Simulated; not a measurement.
# LiLu: a trial structure relaxed

Aim: relax a trial structure of LiLu and see where it ends.

Program: an electronic-structure code. Level of theory: DFT PBE, scalar-relativistic, plane waves, PAW. These are calculated values, not measurements.

2 further runs of the same task are left out: 1 that didn't finish, 1 set aside as unsound or not needed.

**1. Starting point**

It takes space group Pm-3m (No. 221, cubic). The conventional cell has a = 3.397 Å, b = 3.397 Å, c = 3.397 Å, α = 90.00°, β = 90.00°, γ = 90.00°. Around Li (site symmetry m-3m) lie 8 Lu at 2.94 Å. Lu (site symmetry m-3m) has 8 Li at 2.94 Å as nearest neighbours.

As a file:

```xyz
2
Lattice="3.3973 0.0000 0.0000 0.0000 3.3973 0.0000 0.0000 0.0000 3.3973" Properties=species:S:1:pos:R:3 pbc="T T T"
Li    1.6986    1.6986    1.6986
Lu    0.0000    0.0000    0.0000
```

A structure generator made this guess: species swapped into a database cell of TiNi (Pm-3m, No. 221), with Li on the Ti sites and Lu on the Ni sites. Its size is a rough estimate.

**2. Probe: one point on a coarse mesh**

File input.yaml:

```yaml
crystal:
  lattice:
    - [3.39727955, 0.0, 0.0]
    - [0.0, 3.39727955, 0.0]
    - [0.0, 0.0, 3.39727955]
  atoms:
    - { symbol: Li, position: [0.5, 0.5, 0.5] }
    - { symbol: Lu, position: [0.0, 0.0, 0.0] }
basis:
  ecutwfc: 420
kpoints:
  mp_grid: { grid: [6, 6, 6] }
hamiltonian:
  xc: pbe
scf:
  occupations: { method: gaussian, width: 0.1 }
  lower_state_search: "off"
output:
  forces: true
  stress: true
  eigenvalues: true
```

Command:

```console
$ dft run input.yaml --threads 1 --pin off --max-ram 2048MiB --backend cpu --events-out ev --progress --plain --runs-dir out
```

The program printed, cut to the lines that bear on the results:

```text
Warning: RAYON_NUM_THREADS=1 ignored (pool sized by the plan → 1); use --threads N
[...]
Pseudopotentials: kind: paw
Pseudopotential: Li, paw, valence charge 3, recommended cutoff 420 eV (normal), Li.paw
Pseudopotential: Lu, paw, valence charge 25, recommended cutoff 420 eV (normal), Lu.paw
Functional definition: PBE
[...]
Crystal: 2 atoms, lattice volume = 39.210 Å³
Basis set: ecut = 420 eV, 751 PW (Γ), exchange–correlation on 48×48×48 points (8 copies of the dense FFT grid, shifted against one another)
Bands: 18, of which v1, the nominal top of the filled ones, is band 14 counted from 1 (13 counted from 0)
Symmetry: 48 space group operations
Space group: Pm-3m (ITA 221), of the structure as read, at distance tolerance 3.4e-5 Å
k-points: 20 of 216
[...]
SCF iter   1: F=—  HF=-14936.558355 eV  |F-HF|=—  |Δ(HF+E_count)|=         —  Δρ=1.40e-3  dr2=3.57e-4  ethr=1.77e-3  ⟨swp⟩=5.6  Hψ=1927  notcnv=0
[...]
SCF iter   6: F=-14936.555317 eV  HF=-14936.555317 eV  |F-HF|=1.79e-8  |Δ(HF+E_count)|=   4.83e-7  Δρ=4.82e-6  dr2=4.58e-9  ethr=3.57e-10  ⟨swp⟩=7.0  Hψ=2676  notcnv=0
[...]
SCF converged after 6 iterations
Free energy (F): -14936.555317 eV
[...]
E sigma→0 (E₀):  -14936.553068 eV
Entropy (-TS):   -0.004499 eV (-2.250 meV/atom)
Fermi energy:    11.168794 eV
[...]
--- Forces (eV/Å), atoms counted from 1 ---
  atom   1  Li     0.00000000    -0.00000000    -0.00000000
  atom   2  Lu    -0.00000000     0.00000000    -0.00000000
[...]
--- Stress (GPa, compression-positive) ---
        9.143540       0.000000       0.000000
        0.000000       9.143540       0.000000
        0.000000       0.000000       9.143540
  P = ⅓ Tr σ = 9.1435 GPa (91.435 kbar)
--- Band table (eV; the first three rows and the last of 20) ---
  k-point 0: bands = ["-45.0079", "-33.8608", "-15.5652", "-15.5652", "-15.5652", "5.6494", "6.2245", "6.2245", "6.2245", "6.2363", "6.2363", "6.2363", "6.2651", "11.1148", "11.1148", "16.5557", "16.5557", "16.5557"]
[...]
```

It took 1.1 s on 1 thread of Arm Neoverse V2, shared host; peak memory 0.35 GiB.

Read-out: pressure 9.1 GPa, largest force 0.00 eV/Å, gap on this mesh none (metal). A cheap, loose relaxation comes first.

**3. A loose first relaxation**

Edit input.yaml of step 2 so:

```diff
@@ -21 +21,6 @@
   eigenvalues: true
+relax:
+  adjacent_minimum: "off"
+  f_tol: 0.04
+  max_steps: 70
+  cell: { stress_tol: 0.4 }
```

Command:

```console
$ dft run input.yaml --threads 1 --pin off --max-ram 2048MiB --backend cpu --events-out ev --progress --plain --runs-dir out
```

The program printed, cut to the lines that bear on the results:

```text
Warning: RAYON_NUM_THREADS=1 ignored (pool sized by the plan → 1); use --threads N
[...]
[... 4 set-up lines as earlier in the session ...]
[...]
Crystal: 2 atoms, lattice volume = 39.210 Å³
Basis set: ecut = 420 eV, 751 PW (Γ), exchange–correlation on 48×48×48 points (8 copies of the dense FFT grid, shifted against one another)
Bands: 18, of which v1, the nominal top of the filled ones, is band 14 counted from 1 (13 counted from 0)
[... 2 set-up lines as earlier in the session ...]
k-points: 20 of 216
[...]
SCF iter   1: F=—  HF=-14936.558355 eV  |F-HF|=—  |Δ(HF+E_count)|=         —  Δρ=1.40e-3  dr2=3.57e-4  ethr=1.77e-3  ⟨swp⟩=5.6  Hψ=1926  notcnv=0
[...]
        0.365824      -0.000000       0.000000
       -0.000000       0.365824      -0.000000
        0.000000      -0.000000       0.365824
  P = ⅓ Tr σ = 0.3658 GPa (3.658 kbar)
--- Band table (eV; the first three rows and the last of 20) ---
  k-point 0: bands = ["-47.6157", "-36.2486", "-18.1938", "-18.1938", "-18.1938", "3.6519", "3.6519", "3.6519", "3.6583", "3.6583", "3.6583", "3.6783", "3.8308", "9.1379", "9.1379", "13.5571", "13.5571", "13.5571"]
[...]
--- Relaxed structure (3 steps of the walk, 3 accepted, 1 SCFs on fresh bases) ---
  F+E_penalty+E_count = -14936.75842520 eV   max|allowed force component| = 4.602e-31 eV/Å   (the final SCF, on the basis selected at the relaxed cell)
  cell:  # Å, volume = 46.9613 Å³
    - [3.607835941968351, -1.9580287767936897e-33, 1.79753461476142e-33]
    - [-6.7407548053553255e-34, 3.607835941968351, -2.5679065925163143e-34]
    - [1.79753461476142e-33, -2.5679065925163143e-34, 3.607835941968351]
  atoms:
    - { symbol: Li, position: [0.5, 0.5, 0.5] }
    - { symbol: Lu, position: [-1.3605685956957598e-33, 3.779357210265931e-34, -1.0741579246388122e-48] }
```

Wall time 5.5 s (1 thread of Arm Neoverse V2, shared host); peak memory 0.38 GiB.

Relaxation path:

| step | energy from step 1 (eV/cell) | largest force component (eV/Å) | pressure (GPa) | volume (Å³) |
| --- | --- | --- | --- | --- |
| 1 | 0.0000 | 0.0000 | 9.14 | 39.21 |
| 2 | -0.1901 | 0.0000 | 1.77 | 45.23 |
| 3 | -0.2011 | 0.0000 | 0.35 | 46.96 |
| 4 | -0.2031 | 0.0000 | 0.37 | 46.96 |

Step 1 is the start. Step 4 repeats the geometry before it on a plane-wave basis chosen anew for that cell, so its energy need not be comparable with the rows above.

|  | before | after | change |
| --- | --- | --- | --- |
| a (Å) | 3.397 | 3.608 | +6.2 % |
| b (Å) | 3.397 | 3.608 | +6.2 % |
| c (Å) | 3.397 | 3.608 | +6.2 % |
| volume (Å³/atom) | 19.60 | 23.48 | +19.8 % |
| shortest distance (Å) | 2.942 | 3.124 | +6.2 % |
| space group (0.01 Å) | Pm-3m | Pm-3m | same |

Forces and stress were held to the start's 48 operations: a distortion of lower symmetry was not tested.

**4. Final relaxation**

The end of the coarse run is made exact in the group found at a tolerance of 0.06 Å and reduced to its primitive cell.

File input.yaml:

```yaml
crystal:
  lattice:
    - [3.607835942, 0.0, 0.0]
    - [0.0, 3.607835942, 0.0]
    - [0.0, 0.0, 3.607835942]
  atoms:
    - { symbol: Li, position: [0.5, 0.5, 0.5] }
    - { symbol: Lu, position: [0.0, 0.0, 0.0] }
basis:
  ecutwfc: 420
kpoints:
  mp_grid: { grid: [16, 16, 16] }
hamiltonian:
  xc: pbe
scf:
  occupations: { method: gaussian, width: 0.1 }
output:
  forces: true
  stress: true
  eigenvalues: true
relax:
  adjacent_minimum: "off"
  f_tol: 0.01
  max_steps: 80
  cell: { stress_tol: 0.05 }
```

Command:

```console
$ dft run input.yaml --threads 1 --pin off --max-ram 2048MiB --backend cpu --events-out ev --progress --plain --runs-dir out
```

The program printed, cut to the lines that bear on the results:

```text
Warning: RAYON_NUM_THREADS=1 ignored (pool sized by the plan → 1); use --threads N
[...]
[... 4 set-up lines as earlier in the session ...]
[...]
Crystal: 2 atoms, lattice volume = 46.961 Å³
Basis set: ecut = 420 eV, 925 PW (Γ), exchange–correlation on 50×50×50 points (8 copies of the dense FFT grid, shifted against one another)
Bands: 18, of which v1, the nominal top of the filled ones, is band 14 counted from 1 (13 counted from 0)
[... 1 set-up line as earlier in the session ...]
Space group: Pm-3m (ITA 221), of the structure as read, at distance tolerance 3.6e-5 Å
k-points: 165 of 4096
[...]
SCF iter   1: F=—  HF=-14936.780003 eV  |F-HF|=—  |Δ(HF+E_count)|=         —  Δρ=9.26e-4  dr2=1.13e-4  ethr=1.77e-3  ⟨swp⟩=5.8  Hψ=15296  notcnv=0
[...]
       -0.000314      -0.000000      -0.000000
       -0.000000      -0.000314       0.000000
       -0.000000       0.000000      -0.000314
  P = ⅓ Tr σ = -0.0003 GPa (-0.003 kbar)
--- Band table (eV; the first three rows and the last of 165) ---
  k-point 0: bands = ["-47.8380", "-36.4607", "-18.4155", "-18.4155", "-18.4155", "3.4340", "3.4340", "3.4340", "3.4408", "3.4408", "3.4408", "3.4585", "3.6894", "8.9745", "8.9745", "13.3137", "13.3137", "13.3137"]
[...]
--- Relaxed structure (3 steps of the walk, 3 accepted, 1 SCFs on fresh bases) ---
  F+E_penalty+E_count = -14936.77746694 eV   max|allowed force component| = 3.780e-31 eV/Å   (the final SCF, on the basis selected at the relaxed cell)
  cell:  # Å, volume = 47.7027 Å³
    - [3.6267212501018324, 8.827178911774831e-35, -1.2839532962581572e-34]
    - [2.1666711874356403e-34, 3.6267212501018324, 3.209883240645393e-35]
    - [-1.2839532962581572e-34, 3.209883240645393e-35, 3.6267212501018324]
  atoms:
    - { symbol: Li, position: [0.5, 0.5, 0.5] }
    - { symbol: Lu, position: [-3.46982092305922e-34, 8.896976725793129e-36, 6.068814895429429e-48] }
```

Run time: 46 s. Hardware: 1 thread of Arm Neoverse V2, shared host; peak memory 0.49 GiB.

The steps of the relaxation:

```
step  E - E(step 1) (eV/cell)  largest force component (eV/Å)  pressure (GPa)  volume (Å³)
   1                   0.0000                          0.0000            0.54        46.96
   2                  -0.0010                          0.0000           -0.13        47.89
   3                  -0.0011                          0.0000            0.00        47.70
   4                  -0.0012                          0.0000            0.00        47.70
```

Step 1 is the start. Step 4 repeats the geometry before it on a plane-wave basis chosen anew for that cell, so its energy need not be comparable with the rows above.

|  | before | after | change |
| --- | --- | --- | --- |
| a (Å) | 3.608 | 3.627 | +0.5 % |
| b (Å) | 3.608 | 3.627 | +0.5 % |
| c (Å) | 3.608 | 3.627 | +0.5 % |
| volume (Å³/atom) | 23.48 | 23.85 | +1.6 % |
| shortest distance (Å) | 3.124 | 3.141 | +0.5 % |
| space group (0.01 Å) | Pm-3m | Pm-3m | same |

Forces and stress were held to the start's 48 operations: a distortion of lower symmetry was not tested.

**5. Changing settings: no relaxation**

File input.yaml:

```yaml
crystal:
  lattice:
    - [3.6267212501, 0.0, 0.0]
    - [0.0, 3.6267212501, 0.0]
    - [0.0, 0.0, 3.6267212501]
  atoms:
    - { symbol: Li, position: [0.5, 0.5, 0.5] }
    - { symbol: Lu, position: [0.0, 0.0, 0.0] }
basis:
  ecutwfc: 420
kpoints:
  mp_grid: { grid: [16, 16, 16] }
hamiltonian:
  xc: pbe
scf:
  occupations: { method: gaussian, width: 0.1 }
output:
  forces: true
  eigenvalues: true
  stress: true
```

Command:

```console
$ dft run input.yaml --threads 1 --pin off --max-ram 2048MiB --backend cpu --events-out ev --progress --plain --runs-dir out
```

The program printed, cut to the lines that bear on the results:

```text
Warning: RAYON_NUM_THREADS=1 ignored (pool sized by the plan → 1); use --threads N
[...]
[... 4 set-up lines as earlier in the session ...]
[...]
Crystal: 2 atoms, lattice volume = 47.703 Å³
Basis set: ecut = 420 eV, 925 PW (Γ), exchange–correlation on 50×50×50 points (8 copies of the dense FFT grid, shifted against one another)
Bands: 18, of which v1, the nominal top of the filled ones, is band 14 counted from 1 (13 counted from 0)
[... 2 set-up lines as earlier in the session ...]
k-points: 165 of 4096
[...]
SCF iter   1: F=—  HF=-14936.781236 eV  |F-HF|=—  |Δ(HF+E_count)|=         —  Δρ=9.25e-4  dr2=1.05e-4  ethr=1.77e-3  ⟨swp⟩=5.8  Hψ=15184  notcnv=0
[...]
SCF iter   8: F=-14936.777467 eV  HF=-14936.777467 eV  |F-HF|=3.12e-8  |Δ(HF+E_count)|=   4.15e-8  Δρ=7.51e-7  dr2=1.19e-10  ethr=1.38e-11  ⟨swp⟩=5.7  Hψ=12644  notcnv=0
[...]
SCF converged after 8 iterations
Free energy (F): -14936.777467 eV
[...]
E sigma→0 (E₀):  -14936.772341 eV
Entropy (-TS):   -0.010252 eV (-5.126 meV/atom)
Fermi energy:    8.919684 eV
[...]
--- Forces (eV/Å), atoms counted from 1 ---
  atom   1  Li     0.00000000     0.00000000     0.00000000
  atom   2  Lu    -0.00000000    -0.00000000    -0.00000000
[...]
--- Stress (GPa, compression-positive) ---
       -0.000256      -0.000000       0.000000
       -0.000000      -0.000256       0.000000
        0.000000       0.000000      -0.000256
  P = ⅓ Tr σ = -0.0003 GPa (-0.003 kbar)
--- Band table (eV; the first three rows and the last of 165) ---
  k-point 0: bands = ["-47.8380", "-36.4607", "-18.4155", "-18.4155", "-18.4155", "3.4338", "3.4338", "3.4338", "3.4406", "3.4406", "3.4406", "3.4583", "3.6894", "8.9745", "8.9745", "13.3137", "13.3137", "13.3137"]
[...]
```

It took 12 s on 1 thread of Arm Neoverse V2, shared host; peak memory 0.46 GiB.

```tsv
run	ending	energy change	pressure (GPa)	gap (eV)	force (eV/Å)	cycles	time
step 4	converged	0	0.0	0.00	0.00	-	46 s
variant	converged	0.0 meV/atom	0.0	0.00	0.00	8	12 s
```


**6. What came out**

| quantity | value |
| --- | --- |
| symmetry at the end (tolerance 0.05 Å) | space group Pm-3m (No. 221) |
| conventional cell | a = 3.627 Å, b = 3.627 Å, c = 3.627 Å, α = 90.00°, β = 90.00°, γ = 90.00° |
| volume | 23.85 Å³/atom |
| energy over the elements | +0.17 eV/atom |
| gap on the mesh | none (metal) |

**Reading.** The space group Pm-3m (No. 221) is kept, and the volume per atom grows by 21.7 % from the first guess. The formation energy is positive, so the separate elements lie lower. No finished test with a distortion of lower symmetry is shown, so the end may be a saddle point. The runs treat Lu without spin-orbit coupling.
